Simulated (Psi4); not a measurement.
# C2H6Cd (dimethylcadmium): a chain of runs

We compute a geometry optimisation (singlet C2H6Cd, PBE0/def2-SVPD), then the energy (doublet C2H6Cd+, UPBE0/def2-SVPD), then a geometry optimisation (doublet C2H6Cd+, UPBE0/def2-SVPD), then a single-point energy (doublet C2H6Cd−, UPBE0/def2-SVPD), then a geometry optimisation (doublet C2H6Cd−, UPBE0/def2-SVPD) of C2H6Cd. 

Program for the calculation: Psi4 1.11.

### 1 The structure to begin with

C2H6Cd: 9 atoms, total charge 0, spin state singlet. SMILES: `[CH3][Cd][CH3]`. The shape is that of a PBE0-D4/def2-TZVP optimisation. The run starts from this shape.

Bond lengths: C1–Cd2 2.113 Å, Cd2–C3 2.113 Å, C1–H4 1.092 Å, C1–H5 1.092 Å, C1–H6 1.092 Å, C3–H7 1.092 Å, C3–H8 1.092 Å, C3–H9 1.092 Å. Some angles: C1–Cd2–C3 180.0°, Cd2–C1–H4 110.6°, Cd2–C1–H5 110.6°, Cd2–C1–H6 110.6°, Cd2–C3–H7 110.6°, Cd2–C3–H8 110.6°, Cd2–C3–H9 110.6°, H4–C1–H5 108.3°, H4–C1–H6 108.3°, H5–C1–H6 108.3°.

### 2 A structure relaxation at PBE0/def2-SVPD (density fitting, core potential) (run 1)

The input, c2h6cd.inp:

```
memory 1600 MB

molecule system {
  0 1
  C     -1.073300     1.398600    -1.165600
  Cd     0.000000     0.000000     0.000000
  C      1.073300    -1.398600     1.165600
  H     -1.960900     0.935500    -1.601600
  H     -0.451400     1.779800    -1.978200
  H     -1.393600     2.244300    -0.553500
  H      0.598900    -2.381200     1.121000
  H      2.098300    -1.496100     0.802100
  H      1.108700    -1.082200     2.210200
  units angstrom
  symmetry c1
}

set basis def2-SVPD
set reference rks

E, wfn = optimize("pbe0", return_wfn=True)
```

Started as:

```console
$ psi4 -i c2h6cd.inp -o c2h6cd.out -n 1
```

c2h6cd.out:

```text
Psi4 1.11 release

gradient() will perform analytic gradient computation.

   => Loading Basis Set <=

    Name: DEF2-SVPD
    Role: ORBITAL
    Keyword: BASIS

    !!!  WARNING: ECP capability is in beta. Please check occupations closely.  !!!

         ---------------------------------------------------------
                                   SCF
                              RKS Reference
                        1 Threads,   1525 MiB Core
         ---------------------------------------------------------

  ==> Geometry <==

    Molecular point group: c1
    Full point group: C1

    Geometry (in Angstrom), charge = 0, multiplicity = 1:

       Center              X                  Y                   Z               Mass
    ------------   -----------------  -----------------  -----------------  -----------------
         C           -1.073300000000     1.398599299880    -1.165600000000    12.000000000000
         CD           0.000000000000    -0.000000700120    -0.000000000000   113.903365090000
         C            1.073300000000    -1.398600700120     1.165600000000    12.000000000000
[... 5 lines of this table left out ...]
         H            1.108700000000    -1.082200700120     2.210200000000     1.007825032230

  Running in c1 symmetry.

  Rotational constants: A =      2.66914  B =      0.11383  C =      0.11383 [cm^-1]
  Rotational constants: A =  80018.78495  B =   3412.52900  C =   3412.52340 [MHz]
  Nuclear repulsion =  112.315412300676130

  Charge       = 0
  Multiplicity = 1
  Electrons    = 38
  Nalpha       = 19
  Nbeta        = 19

  ==> Algorithm <==

  SCF Algorithm Type is DF.
  DIIS enabled.
  MOM disabled.
  Fractional occupation disabled.
  Guess Type is SAD.
  Energy threshold   = 1.00e-08
  Density threshold  = 1.00e-08
  Integral threshold = 1.00e-12

  ==> Primary Basis <==

  Basis Set: DEF2-SVPD
    Blend: DEF2-SVPD
    Number of shells: 52
    Number of basis functions: 122
    Number of Cartesian functions: 131
    Spherical Harmonics?: true
    Max angular momentum: 3

  Core potential: DEF2-SVPD
    Number of shells: 4
    Number of ECP primitives: 14
    Number of ECP core electrons: 28
    Max angular momentum: 3

  ==> DFT Potential <==

   => LibXC <=

    Version 7.1.2

   => Composite Functional: PBE0 <=

    PBE0 Hyb-GGA Exchange-Correlation Functional

    Deriv               =              1
    GGA                 =           TRUE
    Meta                =          FALSE

    Exchange Hybrid     =           TRUE
    MP2 Hybrid          =          FALSE

   => Exchange Functionals <=

    0.7500   Perdew, Burke & Ernzerhof

   => Exact (HF) Exchange <=

    0.2500               HF

   => Correlation Functionals <=

    1.0000   Perdew, Burke & Ernzerhof

   => LibXC Density Thresholds  <==

    XC_HYB_GGA_XC_PBEH:  1.00E-15

   => Molecular Quadrature <=

    Radial Scheme          =       TREUTLER
    Pruning Scheme         =           NONE
    Nuclear Scheme         =       TREUTLER

    Blocking Scheme        =         OCTREE
    BS radius alpha        =              1
    Pruning alpha          =              1
    Radial Points          =             75
    Spherical Points       =            302
    Total Points           =         195253
    Total Blocks           =           1504
    Max Points             =            256
    Max Functions          =            121
    Weights Tolerance      =       1.00E-15

   => Loading Basis Set <=

    Name: (DEF2-SVPD AUX)
    Role: JKFIT
    Keyword: DF_BASIS_SCF

  ==> Integral Setup <==

  DFHelper Memory: AOs need 0.062 GiB; user supplied 0.569 GiB.
  SCF_SUBTYPE=INCORE selected. In-core MEM_DF algorithm will be used.
  Using in-core AOs.

  ==> MemDFJK: Density-Fitted J/K Matrices <==

    J tasked:                   Yes
    K tasked:                   Yes
    wK tasked:                   No
    Memory [MiB]:               582
    Algorithm:                 Core
    Schwarz Cutoff:           1E-12
    Mask sparsity (%):       2.1096
    Fitting Condition:        1E-10

   => Auxiliary Basis Set <=

  Basis Set: (DEF2-SVPD AUX)
    Blend: DEF2-UNIVERSAL-JKFIT
    Number of shells: 135
    Number of basis functions: 513
    Number of Cartesian functions: 682
    Spherical Harmonics?: true
    Max angular momentum: 6

  Cached 100.0% of DFT collocation blocks in 0.549 [GiB].

  Minimum eigenvalue in the overlap matrix is 5.1636824876E-04.
  Reciprocal condition number of the overlap matrix is 6.7409803476E-05.
    Using symmetric orthogonalization.

  ==> Pre-Iterations <==

  SCF Guess: Superposition of Atomic Densities via on-the-fly atomic UHF (no occupation information).

   -------------------------
    Irrep   Nso     Nmo
   -------------------------
     A        122     122
   -------------------------
    Total     122     122
   -------------------------

  ==> Iterations <==

                           Total Energy        Delta E     RMS |[F,P]|

[... 1 line left out ...]
   @DF-RKS iter   1:  -246.82883889986502   -6.51285e-01   8.04460e-03 DIIS/ADIIS
[... 2 lines left out ...]
   @DF-RKS iter   4:  -247.36339381269690   -9.43384e-04   2.96135e-04 DIIS/ADIIS
[... 2 lines left out ...]
   @DF-RKS iter   7:  -247.36390613291567   -6.05291e-08   7.24360e-07 DIIS
[... 2 lines left out ...]
   @DF-RKS iter  10:  -247.36390613791545   -2.64322e-11   2.44696e-09 DIIS
[... 35 lines left out ...]
  @DF-RKS Final Energy:  -247.36390613791545
[... 5 lines left out ...]
    Two-Electron Energy =                 288.3993395288064789
[... 2 lines left out ...]
    VV10 Nonlocal Energy =                  0.0000000000000000
[... 16 lines left out ...]
 Dipole Y            :         -0.0001100            0.0001387            0.0000287
[... 128 lines left out ...]
	                                 ==> Convergence Check <==
[... 8 lines left out ...]
	  Convergence Criteria     1.00e-06 *    3.00e-04 *             o    1.20e-03 *             o~
[... 133 lines left out ...]
                           Total Energy        Delta E     RMS |[F,P]|
[... 3 lines left out ...]
   @DF-RKS iter   2:  -247.36401326413292    4.02164e-05   1.38910e-04 DIIS/ADIIS
[... 2 lines left out ...]
   @DF-RKS iter   5:  -247.36417116718710   -1.14278e-07   1.77447e-07 DIIS
[... 2 lines left out ...]
   @DF-RKS iter   8:  -247.36417116745935   -1.47793e-12   6.74432e-09 DIIS
[... 13 lines left out ...]
  @DF-RKS Final Energy:  -247.36417116745935
[... 5 lines left out ...]
    Two-Electron Energy =                 287.9987090234600942
[... 2 lines left out ...]
    VV10 Nonlocal Energy =                  0.0000000000000000
[... 16 lines left out ...]
 Dipole Y            :         -0.0003290            0.0003361            0.0000071
[... 91 lines left out ...]
	                                 ==> Convergence Check <==
[... 8 lines left out ...]
	  Convergence Criteria     1.00e-06 *    3.00e-04 *             o    1.20e-03 *             o
[... 102 lines left out ...]
   @DF-RKS iter   0:  -247.36349155300488   -2.47363e+02   3.29255e-05
[... 2 lines left out ...]
   @DF-RKS iter   3:  -247.36420372503682   -1.35264e-06   7.26695e-07 DIIS
[... 2 lines left out ...]
   @DF-RKS iter   6:  -247.36420372969496   -3.24007e-11   1.10398e-08 DIIS
[... 8 lines left out ...]
    Final Occupation by Irrep:
[... 10 lines left out ...]
    One-Electron Energy =                -625.7536088338821401
[... 2 lines left out ...]
    Empirical Dispersion Energy =           0.0000000000000000
[... 16 lines left out ...]
 Dipole X            :          0.0021095           -0.0018630            0.0002465
[... 44 lines left out ...]
    Weights Tolerance      =       1.00E-15
[... 54 lines left out ...]
	   Step    Total Energy     Delta E     Max Force     RMS Force      Max Disp      RMS Disp
[... 91 lines left out ...]
                           Total Energy        Delta E     RMS |[F,P]|
[... 3 lines left out ...]
   @DF-RKS iter   2:  -247.36420780565027    1.96180e-08   6.58124e-06 DIIS
[... 2 lines left out ...]
   @DF-RKS iter   5:  -247.36420815674472   -2.45961e-10   6.83706e-08 DIIS
[... 2 lines left out ...]
  Energy and wave function converged.
[... 19 lines left out ...]
    Virtual:

      20A     -0.000765    21A     -0.000764    22A      0.007427
      23A      0.052164    24A      0.104241    25A      0.115944
      26A      0.115945    27A      0.139174    28A      0.139919
[... 30 lines of this table left out ...]
     119A      3.094161   120A      3.106911   121A      3.106917
     122A     56.939118

    Final Occupation by Irrep:
              A
    DOCC [    19 ]
    NA   [    19 ]
    NB   [    19 ]

  @DF-RKS Final Energy:  -247.36420815677610

   => Energetics <=

    Nuclear Repulsion Energy =            111.9890936830568933
    One-Electron Energy =                -625.8066082792026918
    Two-Electron Energy =                 288.0724233836036774
    DFT Exchange-Correlation Energy =     -21.6191169442339941
    Empirical Dispersion Energy =           0.0000000000000000
    VV10 Nonlocal Energy =                  0.0000000000000000
    Total Energy =                       -247.3642081567761011

Computation Completed

Properties will be evaluated at   0.000000,   0.000000,   0.000000 [a0]

Properties computed using the SCF density matrix

 Multipole Moments:

 ------------------------------------------------------------------------------------
     Multipole            Electronic (a.u.)      Nuclear  (a.u.)        Total (a.u.)
 ------------------------------------------------------------------------------------

 L = 1.  Multiply by 2.5417464519 to convert [e a0] to [Debye]
 Dipole X            :         -0.0025372            0.0023009           -0.0002364
 Dipole Y            :          0.0024865           -0.0021940            0.0002926
 Dipole Z            :         -0.0029024            0.0026681           -0.0002343
 Magnitude           :                                                    0.0004431

 ------------------------------------------------------------------------------------

	total time  =          4 seconds =       0.07 minutes

         ------------------------------------------------------------
                                   SCF GRAD
         ------------------------------------------------------------

  ==> Geometry <==

    Molecular point group: c1
    Full point group: C1

    Geometry (in Angstrom), charge = 0, multiplicity = 1:

       Center              X                  Y                   Z               Mass
    ------------   -----------------  -----------------  -----------------  -----------------
         C           -1.073880105633     1.399417906275    -1.166249297197    12.000000000000
         CD          -0.000024453724     0.000023583363    -0.000028011199   113.903365090000
         C            1.074059065509    -1.399592738338     1.166451378883    12.000000000000
[... 5 lines of this table left out ...]
         H            1.114742289622    -1.089089521120     2.221442991615     1.007825032230

  Nuclear repulsion =  111.989093683056893

   => Molecular Quadrature <=

    Radial Scheme          =       TREUTLER
    Pruning Scheme         =           NONE
    Nuclear Scheme         =       TREUTLER

    Blocking Scheme        =         OCTREE
    BS radius alpha        =              1
    Pruning alpha          =              1
    Radial Points          =             75
    Spherical Points       =            302
    Total Points           =         195330
    Total Blocks           =           1505
    Max Points             =            256
    Max Functions          =            121
    Weights Tolerance      =       1.00E-15

  -Total Gradient:
     Atom            X                  Y                   Z
    ------   -----------------  -----------------  -----------------
       1        0.000019422499    -0.000023836346     0.000021828359
       2       -0.000052574257     0.000067355875    -0.000055580664
       3        0.000018348596    -0.000024231353     0.000021363146
[... 5 lines of this table left out ...]
       9        0.000003199399    -0.000002883579     0.000001134941

	total time  =          3 seconds =       0.05 minutes

    			-----------------------------------------

    			 OPTKING 3.0: for geometry optimizations

    			        with contributions from

    			-----------------------------------------

	                            ===> Fragment 1 <==

	 Z (Atomic Numbers)          Masses                          Geom
	       6.000000            12.000000         -2.02933929  2.64451658 -2.20389177
	      48.000000            113.903365        -0.00004621  0.00004457 -0.00005293
	       6.000000            12.000000          2.02967748 -2.64484696  2.20427364
[... 5 lines of this table left out ...]
	       1.000000             1.007825          2.10655763 -2.05808092  4.19791886

	 - Coordinate -           - BOHR/RAD -       - ANG/DEG -
	 R(1,2)           =         3.996019           2.114602
	 R(1,4)           =         2.079617           1.100486
	 R(1,5)           =         2.079618           1.100486
[... 27 lines of this table left out ...]
	 D(6,1,3,9)       =         0.040968           2.347298

	        --- Internal Coordinate Step in ANG or DEG, aJ/ANG or AJ/DEG ---
	-------------------------------------------------------------------------------
	           Coordinate      Previous         Force          Change          New
	           ----------      --------        ------          ------        ------
	               R(1,2)       2.11460        0.00042        0.00023       2.11484
	               R(1,4)       1.10049       -0.00000       -0.00000       1.10049
	               R(1,5)       1.10049       -0.00000       -0.00000       1.10049
[... 27 lines of this table left out ...]
	           D(6,1,3,9)       2.34730        0.00000        0.01714       2.36444
	-------------------------------------------------------------------------------

	                                 ==> Convergence Check <==

	Measures of convergence in internal coordinates in au.

	Criteria marked as inactive (o), active & met (*), and active & unmet ( ).

	----------------------------------------------------------------------------------------------
	   Step    Total Energy     Delta E     Max Force     RMS Force      Max Disp      RMS Disp
	----------------------------------------------------------------------------------------------
	  Convergence Criteria     1.00e-06 *    3.00e-04 *             o    1.20e-03 *             o
	----------------------------------------------------------------------------------------------
	     4    -247.36420816   -4.43e-06      5.14e-05 *    1.33e-05 o    4.40e-04 *    1.95e-04 o  ~
	----------------------------------------------------------------------------------------------

Next Geometry in Ang
	Fragment 1 (Ang)

	    C  -1.0738855465   1.3994255831  -1.1662567749
	   Cd   0.0000944966  -0.0001172888   0.0000939009
	    C   1.0740594327  -1.3995937220   1.1664519438
[... 5 lines of this table left out ...]
	    H   1.1145945536  -1.0891420383   2.2214645007

    Final optimized geometry and variables:
    Molecular point group: c1
    Full point group: C1

    Geometry (in Angstrom), charge = 0, multiplicity = 1:

    C           -1.073880105633     1.399417906275    -1.166249297197
    CD          -0.000024453724     0.000023583363    -0.000028011199
    C            1.074059065509    -1.399592738338     1.166451378883
[... 5 lines of this table left out ...]
    H            1.114742289622    -1.089089521120     2.221442991615

    Psi4 run time: 0:00:38.14

[set-up sections that repeat, and orbital energies of the middle runs, are left out above]
```

On the terminal:

```text
Optimizer: Optimization complete!
```

It took 39 s on 1 thread of Intel Xeon 6975P-C (Granite Rapids), shared host; peak memory 0.93 GiB.

Step by step:

```tsv
step	energy from the first frame kept (eV)	largest force (eV/Å)
0	0.0000	0.3447
1	-0.0072	0.0835
2	-0.0081	0.0320
3	-0.0082	0.0052
```

After the run. Bond lengths: C1–Cd2 2.115 Å, Cd2–C3 2.115 Å, C1–H4 1.100 Å, C1–H5 1.100 Å, C1–H6 1.100 Å, C3–H7 1.100 Å, C3–H8 1.100 Å, C3–H9 1.100 Å. Some angles: C1–Cd2–C3 180.0°, Cd2–C1–H4 111.1°, Cd2–C1–H5 111.1°, Cd2–C1–H6 111.1°, Cd2–C3–H7 111.2°, Cd2–C3–H8 111.2°, Cd2–C3–H9 111.1°, H4–C1–H5 107.7°, H4–C1–H6 107.7°, H5–C1–H6 107.7°.

### 3 The doublet cation: the energy at UPBE0/def2-SVPD (density fitting, core potential) (run 2)

The input, c2h6cd.xyz:

```xyz
9
C2H6Cd
C     -1.073880     1.399419    -1.166249
Cd    -0.000024     0.000024    -0.000028
C      1.074059    -1.399592     1.166451
H     -1.970910     0.941422    -1.609697
H     -0.454887     1.789109    -1.988477
H     -1.400675     2.255916    -0.557408
H      0.603269    -2.393523     1.127322
H      2.109093    -1.504416     0.807577
H      1.114742    -1.089089     2.221443
```

The input, c2h6cd.py:

```python
import psi4

psi4.set_memory(1600000000)
psi4.set_num_threads(1)
psi4.core.set_output_file('output.dat', False)

with open('c2h6cd.xyz') as f:
    atoms = ''.join(f.readlines()[2:])
geom = psi4.geometry('1 2\n' + atoms + 'symmetry c1')

psi4.set_options(dict(basis='def2-SVPD', reference='uks'))

energy_value, wavefunction = psi4.energy("pbe0", return_wfn=True)
print(f'total energy {energy_value:.8f} hartree = {energy_value * 27.211386:.5f} eV')
```

Started as:

```console
$ python c2h6cd.py
```

output.dat, shortened:

```text
[...]
    !!!  WARNING: ECP capability is in beta. Please check occupations closely.  !!!
[...]
  Running in c1 symmetry.
[...]
  Nuclear repulsion =  111.989097027829288
[...]
  Multiplicity = 2
[...]
  Nalpha       = 19
  Nbeta        = 18
[...]
    Number of basis functions: 122
[...]
   @DF-UKS iter   1:  -246.61024460398147   -4.50835e-01   6.67947e-03 DIIS/ADIIS
[...]
   @DF-UKS iter   9:  -247.03689057479752   -8.88039e-08   6.34900e-07 DIIS
[...]
   @S^2 Observed:                7.723518284E-01
[...]
  @DF-UKS Final Energy:  -247.03689057479752
   => Energetics <=
    Nuclear Repulsion Energy =            111.9890970278292883
    One-Electron Energy =                -616.7871691108593950
    Two-Electron Energy =                 279.1691284014120811
    DFT Exchange-Correlation Energy =     -21.4079468931795134
    Empirical Dispersion Energy =           0.0000000000000000
    VV10 Nonlocal Energy =                  0.0000000000000000
    Total Energy =                       -247.0368905747975248
[...]
```

The script printed:

```text
total energy -247.03689057 hartree = -6722.21619 eV
```

Wall time 11 s (1 thread of Intel Xeon 6975P-C (Granite Rapids), shared host); peak memory 0.84 GiB.

(Continued in part 2 of 3.)
